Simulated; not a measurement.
# 216-atom supercell of rutile SiO2

Aim: the perfect cell at several levels of theory (PBEsol, HSE06 and r²SCAN), as the reference that defects and stacks are counted from.

Method: density functional theory, PAW datasets, plane waves.

### Step 1. Starting point

216 atoms (72 Si, 144 O); a = 12.583 Å, b = 12.583 Å, c = 10.714 Å, α = 90.00°, β = 90.00°, γ = 90.00°.

Steps to follow: (2) PBEsol single point at the single k point (¼, ¼, ¼), on 1 × data-centre GPU with 8 threads; (3) HSE06 single point at the single k point (¼, ¼, ¼), on 1 × data-centre GPU with 8 threads; (4) r²SCAN single point at the single k point (¼, ¼, ¼), on 1 × data-centre GPU with 8 threads.

### Step 2. PBEsol on the given atoms

File in.yaml:

```yaml
crystal:
  lattice:
    - [12.583040, 0.000000, 0.000000]
    - [0.000000, 12.583040, 0.000000]
    - [0.000000, 0.000000, 10.714191]
  atoms:
    - { symbol: Si, position: [0.000000, 0.000000, 0.000000] }
    - { symbol: Si, position: [0.000000, 0.000000, 0.250000] }
    - { symbol: Si, position: [0.000000, 0.000000, 0.500000] }
    - { symbol: Si, position: [0.000000, 0.000000, 0.750000] }
    - { symbol: Si, position: [0.000000, 0.333333, 0.000000] }
    - { symbol: Si, position: [0.000000, 0.333333, 0.250000] }
    - { symbol: Si, position: [0.000000, 0.333333, 0.500000] }
    - { symbol: Si, position: [0.000000, 0.333333, 0.750000] }
    - { symbol: Si, position: [0.000000, 0.666667, 0.000000] }
    - { symbol: Si, position: [0.000000, 0.666667, 0.250000] }
    - { symbol: Si, position: [0.000000, 0.666667, 0.500000] }
    - { symbol: Si, position: [0.000000, 0.666667, 0.750000] }
    - { symbol: Si, position: [0.333333, 0.000000, 0.000000] }
    - { symbol: Si, position: [0.333333, 0.000000, 0.250000] }
    - { symbol: Si, position: [0.333333, 0.000000, 0.500000] }
    - { symbol: Si, position: [0.333333, 0.000000, 0.750000] }
    - { symbol: Si, position: [0.333333, 0.333333, 0.000000] }
    - { symbol: Si, position: [0.333333, 0.333333, 0.250000] }
    - { symbol: Si, position: [0.333333, 0.333333, 0.500000] }
    - { symbol: Si, position: [0.333333, 0.333333, 0.750000] }
    - { symbol: Si, position: [0.333333, 0.666667, 0.000000] }
    - { symbol: Si, position: [0.333333, 0.666667, 0.250000] }
    - { symbol: Si, position: [0.333333, 0.666667, 0.500000] }
    - { symbol: Si, position: [0.333333, 0.666667, 0.750000] }
    - { symbol: Si, position: [0.666667, 0.000000, 0.000000] }
    - { symbol: Si, position: [0.666667, 0.000000, 0.250000] }
    - { symbol: Si, position: [0.666667, 0.000000, 0.500000] }
    - { symbol: Si, position: [0.666667, 0.000000, 0.750000] }
    - { symbol: Si, position: [0.666667, 0.333333, 0.000000] }
    - { symbol: Si, position: [0.666667, 0.333333, 0.250000] }
    - { symbol: Si, position: [0.666667, 0.333333, 0.500000] }
    - { symbol: Si, position: [0.666667, 0.333333, 0.750000] }
    - { symbol: Si, position: [0.666667, 0.666667, 0.000000] }
    - { symbol: Si, position: [0.666667, 0.666667, 0.250000] }
    - { symbol: Si, position: [0.666667, 0.666667, 0.500000] }
    - { symbol: Si, position: [0.666667, 0.666667, 0.750000] }
    - { symbol: Si, position: [0.166667, 0.166667, 0.125000] }
    - { symbol: Si, position: [0.166667, 0.166667, 0.375000] }
    - { symbol: Si, position: [0.166667, 0.166667, 0.625000] }
    - { symbol: Si, position: [0.166667, 0.166667, 0.875000] }
    - { symbol: Si, position: [0.166667, 0.500000, 0.125000] }
    - { symbol: Si, position: [0.166667, 0.500000, 0.375000] }
    - { symbol: Si, position: [0.166667, 0.500000, 0.625000] }
    - { symbol: Si, position: [0.166667, 0.500000, 0.875000] }
    - { symbol: Si, position: [0.166667, 0.833333, 0.125000] }
    - { symbol: Si, position: [0.166667, 0.833333, 0.375000] }
    - { symbol: Si, position: [0.166667, 0.833333, 0.625000] }
    - { symbol: Si, position: [0.166667, 0.833333, 0.875000] }
    - { symbol: Si, position: [0.500000, 0.166667, 0.125000] }
    - { symbol: Si, position: [0.500000, 0.166667, 0.375000] }
    - { symbol: Si, position: [0.500000, 0.166667, 0.625000] }
    - { symbol: Si, position: [0.500000, 0.166667, 0.875000] }
    - { symbol: Si, position: [0.500000, 0.500000, 0.125000] }
    - { symbol: Si, position: [0.500000, 0.500000, 0.375000] }
    - { symbol: Si, position: [0.500000, 0.500000, 0.625000] }
    - { symbol: Si, position: [0.500000, 0.500000, 0.875000] }
    - { symbol: Si, position: [0.500000, 0.833333, 0.125000] }
    - { symbol: Si, position: [0.500000, 0.833333, 0.375000] }
    - { symbol: Si, position: [0.500000, 0.833333, 0.625000] }
    - { symbol: Si, position: [0.500000, 0.833333, 0.875000] }
    - { symbol: Si, position: [0.833333, 0.166667, 0.125000] }
    - { symbol: Si, position: [0.833333, 0.166667, 0.375000] }
    - { symbol: Si, position: [0.833333, 0.166667, 0.625000] }
    - { symbol: Si, position: [0.833333, 0.166667, 0.875000] }
    - { symbol: Si, position: [0.833333, 0.500000, 0.125000] }
    - { symbol: Si, position: [0.833333, 0.500000, 0.375000] }
    - { symbol: Si, position: [0.833333, 0.500000, 0.625000] }
    - { symbol: Si, position: [0.833333, 0.500000, 0.875000] }
    - { symbol: Si, position: [0.833333, 0.833333, 0.125000] }
    - { symbol: Si, position: [0.833333, 0.833333, 0.375000] }
    - { symbol: Si, position: [0.833333, 0.833333, 0.625000] }
    - { symbol: Si, position: [0.833333, 0.833333, 0.875000] }
    - { symbol: O, position: [0.102013, 0.102013, 0.000000] }
    - { symbol: O, position: [0.102013, 0.102013, 0.250000] }
    - { symbol: O, position: [0.102013, 0.102013, 0.500000] }
    - { symbol: O, position: [0.102013, 0.102013, 0.750000] }
    - { symbol: O, position: [0.102013, 0.435346, 0.000000] }
    - { symbol: O, position: [0.102013, 0.435346, 0.250000] }
    - { symbol: O, position: [0.102013, 0.435346, 0.500000] }
    - { symbol: O, position: [0.102013, 0.435346, 0.750000] }
    - { symbol: O, position: [0.102013, 0.768679, 0.000000] }
    - { symbol: O, position: [0.102013, 0.768679, 0.250000] }
    - { symbol: O, position: [0.102013, 0.768679, 0.500000] }
    - { symbol: O, position: [0.102013, 0.768679, 0.750000] }
    - { symbol: O, position: [0.435346, 0.102013, 0.000000] }
    - { symbol: O, position: [0.435346, 0.102013, 0.250000] }
    - { symbol: O, position: [0.435346, 0.102013, 0.500000] }
    - { symbol: O, position: [0.435346, 0.102013, 0.750000] }
    - { symbol: O, position: [0.435346, 0.435346, 0.000000] }
    - { symbol: O, position: [0.435346, 0.435346, 0.250000] }
    - { symbol: O, position: [0.435346, 0.435346, 0.500000] }
    - { symbol: O, position: [0.435346, 0.435346, 0.750000] }
    - { symbol: O, position: [0.435346, 0.768679, 0.000000] }
    - { symbol: O, position: [0.435346, 0.768679, 0.250000] }
    - { symbol: O, position: [0.435346, 0.768679, 0.500000] }
    - { symbol: O, position: [0.435346, 0.768679, 0.750000] }
    - { symbol: O, position: [0.768679, 0.102013, 0.000000] }
    - { symbol: O, position: [0.768679, 0.102013, 0.250000] }
    - { symbol: O, position: [0.768679, 0.102013, 0.500000] }
    - { symbol: O, position: [0.768679, 0.102013, 0.750000] }
    - { symbol: O, position: [0.768679, 0.435346, 0.000000] }
    - { symbol: O, position: [0.768679, 0.435346, 0.250000] }
    - { symbol: O, position: [0.768679, 0.435346, 0.500000] }
    - { symbol: O, position: [0.768679, 0.435346, 0.750000] }
    - { symbol: O, position: [0.768679, 0.768679, 0.000000] }
    - { symbol: O, position: [0.768679, 0.768679, 0.250000] }
    - { symbol: O, position: [0.768679, 0.768679, 0.500000] }
    - { symbol: O, position: [0.768679, 0.768679, 0.750000] }
    - { symbol: O, position: [0.231320, 0.231320, 0.000000] }
    - { symbol: O, position: [0.231320, 0.231320, 0.250000] }
    - { symbol: O, position: [0.231320, 0.231320, 0.500000] }
    - { symbol: O, position: [0.231320, 0.231320, 0.750000] }
    - { symbol: O, position: [0.231320, 0.564654, 0.000000] }
    - { symbol: O, position: [0.231320, 0.564654, 0.250000] }
    - { symbol: O, position: [0.231320, 0.564654, 0.500000] }
    - { symbol: O, position: [0.231320, 0.564654, 0.750000] }
    - { symbol: O, position: [0.231320, 0.897987, 0.000000] }
    - { symbol: O, position: [0.231320, 0.897987, 0.250000] }
    - { symbol: O, position: [0.231320, 0.897987, 0.500000] }
    - { symbol: O, position: [0.231320, 0.897987, 0.750000] }
    - { symbol: O, position: [0.564654, 0.231320, 0.000000] }
    - { symbol: O, position: [0.564654, 0.231320, 0.250000] }
    - { symbol: O, position: [0.564654, 0.231320, 0.500000] }
    - { symbol: O, position: [0.564654, 0.231320, 0.750000] }
    - { symbol: O, position: [0.564654, 0.564654, 0.000000] }
    - { symbol: O, position: [0.564654, 0.564654, 0.250000] }
    - { symbol: O, position: [0.564654, 0.564654, 0.500000] }
    - { symbol: O, position: [0.564654, 0.564654, 0.750000] }
    - { symbol: O, position: [0.564654, 0.897987, 0.000000] }
    - { symbol: O, position: [0.564654, 0.897987, 0.250000] }
    - { symbol: O, position: [0.564654, 0.897987, 0.500000] }
    - { symbol: O, position: [0.564654, 0.897987, 0.750000] }
    - { symbol: O, position: [0.897987, 0.231320, 0.000000] }
    - { symbol: O, position: [0.897987, 0.231320, 0.250000] }
    - { symbol: O, position: [0.897987, 0.231320, 0.500000] }
    - { symbol: O, position: [0.897987, 0.231320, 0.750000] }
    - { symbol: O, position: [0.897987, 0.564654, 0.000000] }
    - { symbol: O, position: [0.897987, 0.564654, 0.250000] }
    - { symbol: O, position: [0.897987, 0.564654, 0.500000] }
    - { symbol: O, position: [0.897987, 0.564654, 0.750000] }
    - { symbol: O, position: [0.897987, 0.897987, 0.000000] }
    - { symbol: O, position: [0.897987, 0.897987, 0.250000] }
    - { symbol: O, position: [0.897987, 0.897987, 0.500000] }
    - { symbol: O, position: [0.897987, 0.897987, 0.750000] }
    - { symbol: O, position: [0.064654, 0.268679, 0.125000] }
    - { symbol: O, position: [0.064654, 0.268679, 0.375000] }
    - { symbol: O, position: [0.064654, 0.268679, 0.625000] }
    - { symbol: O, position: [0.064654, 0.268679, 0.875000] }
    - { symbol: O, position: [0.064654, 0.602013, 0.125000] }
    - { symbol: O, position: [0.064654, 0.602013, 0.375000] }
    - { symbol: O, position: [0.064654, 0.602013, 0.625000] }
    - { symbol: O, position: [0.064654, 0.602013, 0.875000] }
    - { symbol: O, position: [0.064654, 0.935346, 0.125000] }
    - { symbol: O, position: [0.064654, 0.935346, 0.375000] }
    - { symbol: O, position: [0.064654, 0.935346, 0.625000] }
    - { symbol: O, position: [0.064654, 0.935346, 0.875000] }
    - { symbol: O, position: [0.397987, 0.268679, 0.125000] }
    - { symbol: O, position: [0.397987, 0.268679, 0.375000] }
    - { symbol: O, position: [0.397987, 0.268679, 0.625000] }
    - { symbol: O, position: [0.397987, 0.268679, 0.875000] }
    - { symbol: O, position: [0.397987, 0.602013, 0.125000] }
    - { symbol: O, position: [0.397987, 0.602013, 0.375000] }
    - { symbol: O, position: [0.397987, 0.602013, 0.625000] }
    - { symbol: O, position: [0.397987, 0.602013, 0.875000] }
    - { symbol: O, position: [0.397987, 0.935346, 0.125000] }
    - { symbol: O, position: [0.397987, 0.935346, 0.375000] }
    - { symbol: O, position: [0.397987, 0.935346, 0.625000] }
    - { symbol: O, position: [0.397987, 0.935346, 0.875000] }
    - { symbol: O, position: [0.731320, 0.268679, 0.125000] }
    - { symbol: O, position: [0.731320, 0.268679, 0.375000] }
    - { symbol: O, position: [0.731320, 0.268679, 0.625000] }
    - { symbol: O, position: [0.731320, 0.268679, 0.875000] }
    - { symbol: O, position: [0.731320, 0.602013, 0.125000] }
    - { symbol: O, position: [0.731320, 0.602013, 0.375000] }
    - { symbol: O, position: [0.731320, 0.602013, 0.625000] }
    - { symbol: O, position: [0.731320, 0.602013, 0.875000] }
    - { symbol: O, position: [0.731320, 0.935346, 0.125000] }
    - { symbol: O, position: [0.731320, 0.935346, 0.375000] }
    - { symbol: O, position: [0.731320, 0.935346, 0.625000] }
    - { symbol: O, position: [0.731320, 0.935346, 0.875000] }
    - { symbol: O, position: [0.268679, 0.064654, 0.125000] }
    - { symbol: O, position: [0.268679, 0.064654, 0.375000] }
    - { symbol: O, position: [0.268679, 0.064654, 0.625000] }
    - { symbol: O, position: [0.268679, 0.064654, 0.875000] }
    - { symbol: O, position: [0.268679, 0.397987, 0.125000] }
    - { symbol: O, position: [0.268679, 0.397987, 0.375000] }
    - { symbol: O, position: [0.268679, 0.397987, 0.625000] }
    - { symbol: O, position: [0.268679, 0.397987, 0.875000] }
    - { symbol: O, position: [0.268679, 0.731320, 0.125000] }
    - { symbol: O, position: [0.268679, 0.731320, 0.375000] }
    - { symbol: O, position: [0.268679, 0.731320, 0.625000] }
    - { symbol: O, position: [0.268679, 0.731320, 0.875000] }
    - { symbol: O, position: [0.602013, 0.064654, 0.125000] }
    - { symbol: O, position: [0.602013, 0.064654, 0.375000] }
    - { symbol: O, position: [0.602013, 0.064654, 0.625000] }
    - { symbol: O, position: [0.602013, 0.064654, 0.875000] }
    - { symbol: O, position: [0.602013, 0.397987, 0.125000] }
    - { symbol: O, position: [0.602013, 0.397987, 0.375000] }
    - { symbol: O, position: [0.602013, 0.397987, 0.625000] }
    - { symbol: O, position: [0.602013, 0.397987, 0.875000] }
    - { symbol: O, position: [0.602013, 0.731320, 0.125000] }
    - { symbol: O, position: [0.602013, 0.731320, 0.375000] }
    - { symbol: O, position: [0.602013, 0.731320, 0.625000] }
    - { symbol: O, position: [0.602013, 0.731320, 0.875000] }
    - { symbol: O, position: [0.935346, 0.064654, 0.125000] }
    - { symbol: O, position: [0.935346, 0.064654, 0.375000] }
    - { symbol: O, position: [0.935346, 0.064654, 0.625000] }
    - { symbol: O, position: [0.935346, 0.064654, 0.875000] }
    - { symbol: O, position: [0.935346, 0.397987, 0.125000] }
    - { symbol: O, position: [0.935346, 0.397987, 0.375000] }
    - { symbol: O, position: [0.935346, 0.397987, 0.625000] }
    - { symbol: O, position: [0.935346, 0.397987, 0.875000] }
    - { symbol: O, position: [0.935346, 0.731320, 0.125000] }
    - { symbol: O, position: [0.935346, 0.731320, 0.375000] }
    - { symbol: O, position: [0.935346, 0.731320, 0.625000] }
    - { symbol: O, position: [0.935346, 0.731320, 0.875000] }
  symmetry: { detect: false }
kpoints:
  mp_grid: { grid: [1, 1, 1], shift: [0.25, 0.25, 0.25] }
hamiltonian:
  xc: pbesol
scf:
  occupations: { method: fermi_dirac, width: 0.01 }
output:
  forces: true
  eigenvalues: true
  stress: true
  populations: true
  eigenstates: { kpoints: [[0.25, 0.25, 0.25]], e_range: [-6.0, 6.0], localisation: true }
```

Only the run's report was kept, not its log:

```csv
item,value
plane waves,33151
k points,1
bands,792
electrons,1152
SCF iterations,8
free energy (eV),-125741.5193
E at zero smearing (eV),-125741.5193
Fermi energy (eV),13.136
largest force (eV/Å),0.003 on atom 105
pressure (GPa),0.00
```

Wall time 24 s (1 × data-centre GPU with 8 threads, shared host); peak host memory 4.5 GiB.

Top filled level 10.176 eV, lowest empty level 16.095 eV: 5.92 eV apart at the single k point (¼, ¼, ¼).

Frontier states and how far they spread:

```csv
level (eV),spin,filling,atoms sharing it,main element,its share,largest atom
-0.52,both,2.00,106.4,O,0.98,–
-0.52,both,2.00,106.4,O,0.98,–
-0.36,both,2.00,107.3,O,0.97,–
-0.36,both,2.00,107.3,O,0.97,–
-0.33,both,2.00,148.1,O,0.99,–
0.00,both,2.00,148.2,O,0.99,–
5.92,both,0.00,201.6,O,0.55,–
```

### Step 3. HSE06 single point

Changes to in.yaml since step 2:

```diff
@@ -226,3 +226,3 @@
 hamiltonian:
-  xc: pbesol
+  xc: hse06
 scf:
@@ -232,3 +232,2 @@
   eigenvalues: true
-  stress: true
   populations: true
```

Only the run's report was kept, not its log:

```csv
item,value
plane waves,33151
k points,1
bands,792
electrons,1152
SCF iterations,13
outer exchange loops,2
free energy (eV),-127721.7567
E at zero smearing (eV),-127721.7567
Fermi energy (eV),12.916
largest force (eV/Å),0.118 on atom 108
```

Wall time 2.8 min (1 × data-centre GPU with 8 threads, shared host); peak host memory 8.2 GiB.

Spacing of the frontier levels at the single k point (¼, ¼, ¼): 8.08 eV (8.875 to 16.957 eV).

The states next to the gap (eigenstates.tsv), from the top filled level:

```csv
level (eV),spin,filling,atoms sharing it,main element,its share,largest atom
-0.53,both,2.00,106.9,O,0.98,–
-0.53,both,2.00,106.9,O,0.98,–
-0.36,both,2.00,107.3,O,0.98,–
-0.36,both,2.00,107.3,O,0.98,–
-0.35,both,2.00,148.2,O,0.99,–
0.00,both,2.00,148.1,O,0.99,–
8.08,both,0.00,199.7,O,0.54,–
```

### Step 4. Single point with r²SCAN

Changes to in.yaml since step 3:

```diff
@@ -226,3 +226,3 @@
 hamiltonian:
-  xc: hse06
+  xc: r2scan
 scf:
```

The log of this run was not kept. Its report gave:

```csv
item,value
plane waves,42999
k points,1
bands,792
electrons,1152
SCF iterations,8
free energy (eV),-128136.0091
E at zero smearing (eV),-128136.0091
Fermi energy (eV),13.311
largest force (eV/Å),0.057 on atom 105
```

Wall time 32 s (1 × data-centre GPU with 8 threads, shared host); peak host memory 6.9 GiB.

At the single k point (¼, ¼, ¼) the filled levels end at 9.850 eV and the empty ones begin at 16.773 eV, a spacing of 6.92 eV.

The states next to the gap (eigenstates.tsv), from the top filled level:

```csv
level (eV),spin,filling,atoms sharing it,main element,its share,largest atom
-0.52,both,2.00,106.2,O,0.98,–
-0.52,both,2.00,106.2,O,0.98,–
-0.36,both,2.00,106.7,O,0.98,–
-0.36,both,2.00,106.7,O,0.98,–
-0.34,both,2.00,148.1,O,0.99,–
0.00,both,2.00,148.1,O,0.99,–
6.92,both,0.00,200.4,O,0.54,–
```

### Step 5. Summary of results

```
 level           time  top filled to lowest empty (eV)  energy (eV/atom)  pressure (GPa)
PBEsol     24 s (GPU)                             5.92         -582.1367            0.00
 HSE06  2.8 min (GPU)                             8.08         -591.3044               -
r²SCAN     32 s (GPU)                             6.92         -593.2223               -
```

**What this shows.** At the same k points, PBEsol gives a spacing 2.16 eV smaller and r²SCAN gives a spacing 1.16 eV smaller than the 8.08 eV of HSE06. The HSE06 single point took about 7 times as long as the PBEsol one on the same kind of device. With one k point the spacing samples only the states that fold onto it, so it can exceed the gap over the zone.
